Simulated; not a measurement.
# Er(CH3)3: plane waves, with and without spin–orbit coupling, part 3 of 4

How do the frontier levels of Er(CH3)3 look with plane waves and spin–orbit coupling? The structure is generated, not taken from experiment.

DFT PBE, plane waves, PAW, molecule in a box with 9 Å of vacuum.

### 4 Scalar-relativistic, with U

Contents of input.yaml:

```yaml
crystal:
  lattice:
    - [14.08, 0.0, 0.0]
    - [0.0, 14.39, 0.0]
    - [0.0, 0.0, 10.77]
  atoms:
    - { symbol: Er, position: [0.46969602, 0.50296108, 0.4178273], spin: 3.0 }
    - { symbol: C, position: [0.62397017, 0.50285962, 0.5004429] }
    - { symbol: H, position: [0.68048509, 0.52621682, 0.43463231] }
    - { symbol: H, position: [0.62815554, 0.5505205, 0.58202043] }
    - { symbol: H, position: [0.64532528, 0.43259694, 0.53416992] }
    - { symbol: C, position: [0.39264844, 0.63373871, 0.5004429] }
    - { symbol: H, position: [0.34371804, 0.66994997, 0.43463231] }
    - { symbol: H, position: [0.34837145, 0.61345518, 0.58202043] }
    - { symbol: H, position: [0.4441598, 0.68696664, 0.53416992] }
    - { symbol: C, position: [0.39246875, 0.37228492, 0.5004429] }
    - { symbol: H, position: [0.38488423, 0.31271716, 0.43463231] }
    - { symbol: H, position: [0.43256037, 0.34490757, 0.58202043] }
    - { symbol: H, position: [0.31960227, 0.38932036, 0.53416992] }
basis:
  ecutwfc: 420
  ecutrho_ratio: 4
kpoints:
  mp_grid: { grid: [1, 1, 1] }
hamiltonian:
  xc: pbe
  hubbard: { sites: [{ species: Er, l: f, u_eff: 5.0 }] }
scf:
  occupations: { method: gaussian, width: 0.01 }
output:
  forces: true
  eigenvalues: true
  populations: true
  hubbard: { sites: [{ species: Er, l: f }] }
magnetization:
  spin_polarized: true
```

Run with:

```sh
$ dft run input.yaml --threads 2 --pin off --max-ram 5120MiB --backend cpu --events-out ev --progress --plain --runs-dir out
```

Standard output:

```text
Warning: RAYON_NUM_THREADS=2 ignored (pool sized by the plan → 2); use --threads N
Er: projections on atomic orbitals take those of the free atom [Kr 4d10] 4f12 5s2 5p6 5d0 6s2, of charge +0.00 (hamiltonian.pseudopotentials.projection_atoms); the dataset's partial waves leave at most 1.3e-4 of an orbital's norm unspanned inside its sphere
C: projections on atomic orbitals take those of the free atom [He] 2s2 2p2, of charge +0.00 (hamiltonian.pseudopotentials.projection_atoms); the dataset's partial waves leave at most 3.7e-9 of an orbital's norm unspanned inside its sphere
H: projections on atomic orbitals take those of the free atom 1s1, of charge +0.00 (hamiltonian.pseudopotentials.projection_atoms); the dataset's partial waves leave at most 1.2e-11 of an orbital's norm unspanned inside its sphere
Engine: dft, aarch64-unknown-linux-gnu
Pseudopotentials: kind: paw
Pseudopotential: Er, paw, valence charge 22, recommended cutoff 420 eV (normal), Er.paw
Pseudopotential: C, paw, valence charge 4, recommended cutoff 420 eV (normal), C.paw
Pseudopotential: H, paw, valence charge 1, recommended cutoff 420 eV (normal), H.paw
Functional definition: PBE
  parameter kappa = 0.804
  parameter beta = 0.06672455060314922
  exchange = pbe_x(kappa = kappa, mu = beta*pi^2/3)
  correlation = pbe_c(beta = beta)
Crystal: 13 atoms, lattice volume = 2182.123 Å³
Basis set: ecut = 420 eV, 42601 PW (Γ), exchange–correlation on 192×200×144 points (8 copies of the dense FFT grid, shifted against one another)
Bands: 36, of which v1, the nominal top of the filled ones, is band 22 counted from 1 (21 counted from 0)
Symmetry: 1 space group operations
Space group: P1 (ITA 1), of the structure as read, at distance tolerance 1.3e-4 Å
Magnetic group: BNS 1.1 (UNI 1), of the structure as read, at distance tolerance 1.3e-4 Å
k-points: 1
Non-local potential: Er, projectors of the file, l = 0: 3, l = 1: 2, l = 2: 2, l = 3: 3
Non-local potential: C, projectors of the file, l = 0: 2, l = 1: 2, l = 2: 1
Non-local potential: H, projectors of the file, l = 0: 2, l = 1: 1
PAW form: soft (Blöchl's): semilocal exchange-correlation on the pseudo side does not see the compensation charge
PAW one-centre angular grid: Er, 590 points (default); XC on 64 Gauss nodes
PAW one-centre angular grid: C, 110 points (default); XC on 64 Gauss nodes
PAW one-centre angular grid: H, 110 points (default); XC on 64 Gauss nodes
Initial density: superposition of atomic densities (neutral atoms: chi_scale 0, normalization atom)
Starting moments: Σ|m| = 3 μB on 1 of 13 sites
Initial wavefunctions: pseudopotential atomic-orbital guess
Functional: x = pbe(κ = 0.804, μ = 0.2195149727645171), c = pbe(β = 0.06672455060314922)
SCF iter   1: F=—  HF=-12990.319646 eV  |F-HF|=—  |Δ(HF+E_count)|=         —  Δρ=1.74e-2 (↑1.66e-2 ↓1.74e-2)  dr2=3.86e1  dr2_m=2.66e-1  M=3.000 μB ∫|m|=3.007 μB  β_m=0.30  ethr=3.10e-3  ⟨swp⟩=9.0  Hψ=420  notcnv=0  defer=8
Mixer restart at iter 1: flushing history
preconditioner: auto → Resta (q_TF=auto, 1.418 Å⁻¹)  ε∞=1.2  [insulator: Δε(μ)=0.112 eV  Ē_g=10.376 eV  σ=0.010 eV  W_gap=1.00  n_scr=104 (ndim 8)  ℏωp=4.3 eV  f_vac=0.836  D(μ)=0.00/eV (n_scr^D=0)  ε∞_Penn≈1.2  vacuum switching on, ρ_ref=7.8e-3 e/Å³]
spin=Collinear: Resta preconditioning applied to the charge; magnetization (m = ρ↑ − ρ↓) channel mixes plain (no charge-response kernel on spin).
SCF iter   2: F=—  HF=-12981.825694 eV  |F-HF|=—  |Δ(HF+E_count)|=    8.49e0  Δρ=7.34e-3 (↑7.34e-3 ↓7.17e-3)  dr2=4.86e0  dr2_m=6.49e-2  M=3.000 μB ∫|m|=3.009 μB  β_m=0.37  ethr=3.10e-3  ⟨swp⟩=5.0  Hψ=196  notcnv=0  defer=19
SCF iter   3: F=—  HF=-12981.646878 eV  |F-HF|=—  |Δ(HF+E_count)|=   1.79e-1  Δρ=4.59e-3 (↑3.38e-3 ↓4.59e-3)  dr2=8.04e-1  dr2_m=4.11e-2  M=3.000 μB ∫|m|=3.018 μB  β_m=0.45  ethr=3.10e-3  ⟨swp⟩=4.5  Hψ=164  notcnv=0  defer=18
SCF iter   4: F=—  HF=-12982.081391 eV  |F-HF|=—  |Δ(HF+E_count)|=   4.35e-1  Δρ=1.65e-3 (↑1.65e-3 ↓1.01e-3)  dr2=1.09e-1  dr2_m=1.02e-2  M=3.000 μB ∫|m|=3.019 μB  β_m=0.45  ethr=1.87e-3  ⟨swp⟩=4.5  Hψ=162  notcnv=0  defer=21
SCF iter   5: F=—  HF=-12982.144961 eV  |F-HF|=—  |Δ(HF+E_count)|=   6.36e-2  Δρ=1.63e-3 (↑3.89e-4 ↓1.63e-3)  dr2=4.01e-2  dr2_m=1.75e-2  M=3.000 μB ∫|m|=3.022 μB  β_m=0.73  ethr=2.54e-4  ⟨swp⟩=4.5  Hψ=153  notcnv=0  defer=21
Mixer restart at iter 5: flushing history
SCF iter   6: F=—  HF=-12981.248870 eV  |F-HF|=—  |Δ(HF+E_count)|=         —  Δρ=3.25e-3 (↑3.70e-4 ↓3.25e-3)  dr2=7.62e-2  dr2_m=5.32e-2  M=3.000 μB ∫|m|=3.025 μB  β_m=1.00  ethr=9.33e-5  ⟨swp⟩=4.5  Hψ=146  notcnv=0  defer=21
Mixer restart at iter 6: flushing history
SCF iter   7: F=—  HF=-12982.682972 eV  |F-HF|=—  |Δ(HF+E_count)|=    1.43e0  Δρ=1.28e-3 (↑1.28e-3 ↓7.65e-4)  dr2=7.03e-2  dr2_m=1.71e-3  M=3.000 μB ∫|m|=3.019 μB  β_m=0.73  ethr=1.16e-4  ⟨swp⟩=6.5  Hψ=212  notcnv=0  defer=21
[... 10 lines left out ...]
SCF iter  18: F=—  HF=-12982.652259 eV  |F-HF|=—  |Δ(HF+E_count)|=         —  Δρ=1.46e-5 (↑4.98e-6 ↓1.46e-5)  dr2=4.48e-6  dr2_m=9.09e-7  M=3.000 μB ∫|m|=3.042 μB  β_m=1.00  ethr=1.01e-8  ⟨swp⟩=2.0  Hψ=118  notcnv=0  defer=18
Mixer restart at iter 18: flushing history
SCF iter  19: F=—  HF=-12978.609414 eV  |F-HF|=—  |Δ(HF+E_count)|=         —  Δρ=2.67e-3 (↑6.69e-5 ↓2.67e-3)  dr2=1.41e-1  dr2_m=3.66e-2  M=3.000 μB ∫|m|=3.010 μB  ethr=1.16e-4  ⟨swp⟩=2.0  Hψ=83  notcnv=0  defer=18
Mixer restart at iter 19: flushing history
SCF iter  20: F=—  HF=-12982.652244 eV  |F-HF|=—  |Δ(HF+E_count)|=         —  Δρ=8.63e-6 (↑4.98e-6 ↓8.63e-6)  dr2=3.53e-6  dr2_m=1.73e-7  M=3.000 μB ∫|m|=3.042 μB  β_m=0.73  ethr=1.01e-8  ⟨swp⟩=7.0  Hψ=252  notcnv=0  defer=16
SCF iter  21: F=—  HF=-12982.652248 eV  |F-HF|=—  |Δ(HF+E_count)|=   4.10e-6  Δρ=1.08e-5 (↑8.78e-6 ↓1.08e-5)  dr2=8.82e-6  dr2_m=9.39e-8  M=3.000 μB ∫|m|=3.042 μB  β_m=0.55  ethr=8.22e-9  ⟨swp⟩=3.0  Hψ=138  notcnv=0  defer=16
SCF iter  22: F=—  HF=-12982.652244 eV  |F-HF|=—  |Δ(HF+E_count)|=   4.03e-6  Δρ=2.54e-6 (↑1.08e-6 ↓2.54e-6)  dr2=4.18e-8  dr2_m=5.14e-8  M=3.000 μB ∫|m|=3.042 μB  β_m=0.78  ethr=8.22e-9  ⟨swp⟩=3.0  Hψ=122  notcnv=0  defer=16
SCF iter  23: F=—  HF=-12982.652246 eV  |F-HF|=—  |Δ(HF+E_count)|=   1.60e-6  Δρ=2.98e-6 (↑2.92e-6 ↓2.98e-6)  dr2=1.00e-6  dr2_m=7.77e-9  M=3.000 μB ∫|m|=3.042 μB  β_m=0.78  ethr=9.71e-11  ⟨swp⟩=4.0  Hψ=160  notcnv=0  defer=16
SCF iter  24: F=—  HF=-12982.652246 eV  |F-HF|=—  |Δ(HF+E_count)|=   5.21e-8  Δρ=7.35e-7 (↑6.54e-7 ↓7.35e-7)  dr2=4.24e-8  dr2_m=1.74e-9  M=3.000 μB ∫|m|=3.042 μB  β_m=0.89  ethr=9.71e-11  ⟨swp⟩=4.0  Hψ=141  notcnv=0  defer=16
SCF iter  25: F=-12982.652246 eV  HF=-12982.652246 eV  |F-HF|=1.19e-8  |Δ(HF+E_count)|=   1.45e-7  Δρ=9.01e-7 (↑6.57e-7 ↓9.01e-7)  dr2=6.41e-8  dr2_m=1.90e-9  M=3.000 μB ∫|m|=3.042 μB  ethr=9.71e-11  ⟨swp⟩=16.0  Hψ=517  notcnv=0
SCF 1 converged in 25 iterations: F = -12982.652246 eV  dr2 = 6.41e-8
iteration 25: the least curvature of the free energy that was read at this close is 0.004 (0.006 in the run's own bands): near zero (its residual is 0.002), and the free energy falls along no way that was tried (none was if the reading's last walks met no value under 0.05)
SCF converged after 25 iterations
Magnetization: 3.0000 μB (23.0000 up, 20.0000 down)
Absolute magnetization: 3.0385 μB (∫|ρ↑−ρ↓|, with the PAW one-centre terms)
Spin contamination: 0.0026 ħ² per cell (⟨S²⟩ above its minimum at these occupations)
Per-site moments (μB) at R_I (Å): [(2.941828297516662, 0.9682823102183987), (-0.0013995688464769522, 0.46019813894357453), (-0.0004055306081510697, 0.4609169345232641), (-3.152874217272271e-5, 0.4604079760857109), (-0.00014877347760724089, 0.46019813894357453), (-0.0013998911571800297, 0.46020167836755077), (-0.00040653262211110116, 0.4609181180932453), (-3.090319642399798e-5, 0.4604074428764139), (-0.00014863566510219033, 0.46020167836755077), (-0.001399086470998073, 0.46019748880705974), (-0.000406324069705336, 0.4609179357984716), (-3.107595911136488e-5, 0.46040874602751386), (-0.000148911904353787, 0.46019748880705974)]
Free energy (F): -12982.652246 eV
Harris-Foulkes:  -12982.652246 eV  (|F-HF|=1.19e-8)
Internal energy: -12982.652246 eV  (E = F + TS)
E sigma→0 (E₀):  -12982.652246 eV
Fermi energy:    -3.948492 eV
--- Per-component energies (eV) ---
  E_band       = -613.180870
  E_kinetic    = 778.217157
  E_local      = -13588.655617  (includes V_loc(G=0)·N_el)
  E_nonlocal   = 738.446470
  E_hartree    = 6068.042317
  E_xc         = -423.794621
  E_vxc        = -514.857265  (∫ρ·V_xc dr)
  E_hubbard    = 0.241748  (on-site DFT+U / exact-exchange correction)
  E_vhub       = -27.095411  (the Hubbard potential's part of the band-sum identity)
  E_paw        = -7415.526197  (= ΣΔE_a)
  E_vpaw       = -135.311361  (= ΣTr[D̂ρ^β])
  E_aug_tail   = -0.011979  (compensation charges beyond the density's cutoff)
  E_ewald      = 860.388476
  E_smearing   = -0.000000  (= −TS)
  E_closure    = 0.000000  (closes the sum)
  Σ components = -12982.652246   (vs F -12982.652246, Δ=0.00e0)
--- Forces (eV/Å), atoms counted from 1 ---
  atom   1  Er    -0.00334379    -0.00018881     0.40703935
  atom   2  C      0.14620432     0.00267921     0.05879657
  atom   3  H     -0.27469443    -0.11062777     0.21805700
  atom   4  H     -0.03537257    -0.20861595    -0.28246716
  atom   5  H     -0.10500603     0.31472715    -0.12989219
  atom   6  C     -0.07373028     0.12397169     0.05858653
  atom   7  H      0.23335113    -0.18298113     0.21805630
  atom   8  H      0.19819922     0.07342936    -0.28252855
  atom   9  H     -0.22013159    -0.24827149    -0.12997016
  atom  10  C     -0.06959533    -0.12593200     0.05847665
  atom  11  H      0.04160875     0.29336254     0.21807631
  atom  12  H     -0.16290766     0.13472812    -0.28228236
  atom  13  H      0.32545013    -0.06629629    -0.13008133
  max |Σ_I F_I| component: 1.33e-4 eV/Å
--- Band table (eV) ---
  k-point 0 ↑: bands = ["-54.7277", "-28.6850", "-28.3740", "-28.3738", "-15.2745", "-15.1361", "-15.1330", "-11.7989", "-11.7988", "-11.7321", "-10.8396", "-10.8293", "-10.8293", "-10.7718", "-8.4285", "-8.4269", "-8.3661", "-8.1830", "-8.1813", "-8.0647", "-5.6040", "-4.8326", "-4.8303", "-2.0387", "-0.8023", "-0.8018", "-0.2580", "0.0138", "0.0157", "0.2620", "0.4894", "0.5116", "0.8151", "0.8167", "1.0171", "1.2192"]
  k-point 0 ↓: bands = ["-53.4128", "-27.7899", "-27.4247", "-27.4244", "-15.2578", "-15.1264", "-15.1232", "-9.4393", "-9.4392", "-9.4037", "-9.3608", "-8.4283", "-8.4266", "-8.3577", "-8.1624", "-8.1607", "-8.0382", "-5.5993", "-4.7934", "-4.7910", "-3.1060", "-3.1057", "-3.0170", "-1.8903", "-0.6068", "-0.6065", "-0.1756", "0.2222", "0.2251", "0.3631", "0.5167", "0.5506", "0.8204", "0.8295", "1.0304", "1.2219"]
Occupation matrices written to <dir>
--- Löwdin populations: 13 sites ---
  site symbol       q [e]    m [muB]
     0     Er     20.6432     2.9573
     1      C      4.8697     0.0060
     2      H      0.8148    -0.0007
     3      H      0.8055    -0.0000
     4      H      0.8087    -0.0003
     5      C      4.8684     0.0060
     6      H      0.8146    -0.0007
     7      H      0.8054    -0.0000
     8      H      0.8087    -0.0003
     9      C      4.8684     0.0060
    10      H      0.8146    -0.0007
    11      H      0.8055    -0.0000
    12      H      0.8085    -0.0003
  spilling = 0.010789 (of n_electrons = 43.000000)
--- Occupation matrices: 1 shell (run DFT+U table (all-electron-ortho-atomic); ε = 1.69e-2) ---
  Er0 f_4F: site group C1 (1)
  Er0 f_4F up     Tr n = 6.9751  λ = 0.996 0.996 0.996 0.997 0.997 0.997 0.997  [7× z3 0.14 A(1.00)]
  Er0 f_4F dn     Tr n = 4.0565  λ = 0.021 0.021 0.022 0.998 0.998 0.998 0.998  [3× x(x2-3y2) 0.29 A(1.00) | 4× y(3x2-y2) 0.25 A(1.00)]
  Tr n, λ and their labels are of the run-group-symmetrised matrices; stabiliser: 1 of 2 elements of G0×{1,Θ} (closed), max defect 1.1e-15 at τ = 3.6e-3
```

It took 72 s on 2 threads of Arm Neoverse V1, shared host; peak memory 1.5 GiB.

Levels from the highest filled one (eV). Filled: -3.37, -3.37, -3.27, -3.25, -0.81, -0.81, -0.04, -0.04, 0.00, 0.00. Empty: 1.69, 1.69, 1.77, 2.75, 2.90, 3.99, 3.99, 4.18.

The f shell of Er1 holds 11.03 electrons.

(Part 3 of 4 ends here.)
